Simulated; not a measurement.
**GaBr (SMILES [Ga][Br]): CAM-B3LYP/aug-cc-pVTZ**

What is the electronic atomisation energy of GaBr at CAM-B3LYP/aug-cc-pVTZ? 

Program for the calculation: unnamed code.

34 further runs of the same task are left out: 34 set aside as unsound or not needed.

## (1) The structure to begin with

The species is GaBr (2 atoms), meant as a singlet with charge 0. SMILES: `[Ga][Br]`. The coordinates come from a PBE0-D4/def2-TZVP relaxation.

Bond lengths: Ga1–Br2 2.374 Å.

## (2) A single-point energy at CAM-B3LYP/aug-cc-pVTZ

File molecule.yaml:

```yaml
crystal:
  periodic: [false, false, false]
  atoms:
    - {symbol: Ga, position_ang: [-0.000000, -0.000000, 0.013830]}
    - {symbol: Br, position_ang: [0.000000, 0.000000, 2.388120]}
basis:
  gaussian:
    orbitals: aug-cc-pVTZ
hamiltonian:
  xc: {name: CAM-B3LYP}
accuracy: high
output: {orbitals: {seedname: orbitals}}
```

Started as:

```bash
dft run molecule.yaml --threads 1 --pin off --max-ram 3480MiB --events-out events.jsonl --progress --plain --runs-dir runs
```

Log:

```text
Warning: RAYON_NUM_THREADS=1 ignored (pool sized by the plan → 1); use --threads N
Functional definition: CAM-B3LYP
  name "CAM-B3LYP"
  parameter alpha = 0.19
  parameter beta = 0.46
  parameter omega = 0.33/bohr
  parameter ac = 0.81
  exchange = (1 - alpha - beta)*b88_x + beta*b88_x_sr(omega) + alpha*exact_x + beta*exact_x_lr(omega)
  correlation = (1 - ac)*vwn5_c + ac*lyp_c
1523 factors; integrals over basis functions are off by at most 4.5e-9 eV
477 factors; integrals over basis functions are off by at most 1.9e-9 eV
mean field evaluation 1: about -122434.1363 eV, gradient 1.7e1 eV
mean field evaluation 2: about -122434.2367 eV, gradient 1.9e1 eV
mean field evaluation 4: about -122434.9970 eV, gradient 2.3e-1 eV
mean field evaluation 8: about -122435.0148 eV, gradient 3.5e-2 eV
mean field evaluation 16: about -122435.0149 eV, gradient 4.8e-6 eV
mean field -122435.01485242 eV, -4499.4038063927 hartree, gradient 3.5e-8 eV, S^2 0.000000; 0 other end points of the search recorded, 0 dependent functions left out
reference -122435.01486702 eV, -4499.4038069291 hartree; 33, 33 occupied and 85, 85 virtual orbitals, 1523 factors
Total energy: -122435.01486702 eV, -4499.4038069291 hartree
```

Run time: 14 s. Hardware: 1 thread of Arm Neoverse V1, shared host; peak memory 0.43 GiB.

## (3) The Br atom

File job.yaml:

```yaml
crystal:
  periodic: [false, false, false]
  atoms:
    - {symbol: Br, position_ang: [0.000000, 0.000000, 0.000000]}
basis:
  gaussian: {orbitals: aug-cc-pVTZ}
magnetization: {spin_polarized: true, initial_magnetization: 1}
hamiltonian: {xc: {name: CAM-B3LYP}}
accuracy: high
```

Run the same way, it converges to -2574.28608 Eh (log not shown).

## (4) The Ga atom, same level

File molecule.yaml:

```yaml
crystal:
  periodic: [false, false, false]
  atoms:
    - symbol: Ga
      position_ang: [0.000000, 0.000000, 0.000000]
basis:
  gaussian: {orbitals: aug-cc-pVTZ}
magnetization: {spin_polarized: true, initial_magnetization: 1}
hamiltonian: {xc: {name: CAM-B3LYP}}
accuracy: high
```

Run the same way, it converges to -1924.96159 Eh (log not shown).

## (5) Results

At CAM-B3LYP/aug-cc-pVTZ:

| quantity | value |
| --- | --- |
| molecule: total energy | -4499.40381 Eh |
| molecule: HOMO energy | -8.57 eV |
| molecule: LUMO energy | -0.98 eV |
| molecule: HOMO–LUMO gap | 7.59 eV |
| Br atom: total energy | -2574.28608 Eh |
| Br atom: ⟨S²⟩ | 0.753 |
| Ga atom: total energy | -1924.96159 Eh |
| Ga atom: ⟨S²⟩ | 0.753 |
| electronic atomisation energy | 4.249 eV |

What this shows: Taking the molecule apart into free atoms costs 4.25 eV (98 kcal/mol), before zero-point energy and without spin-orbit coupling.
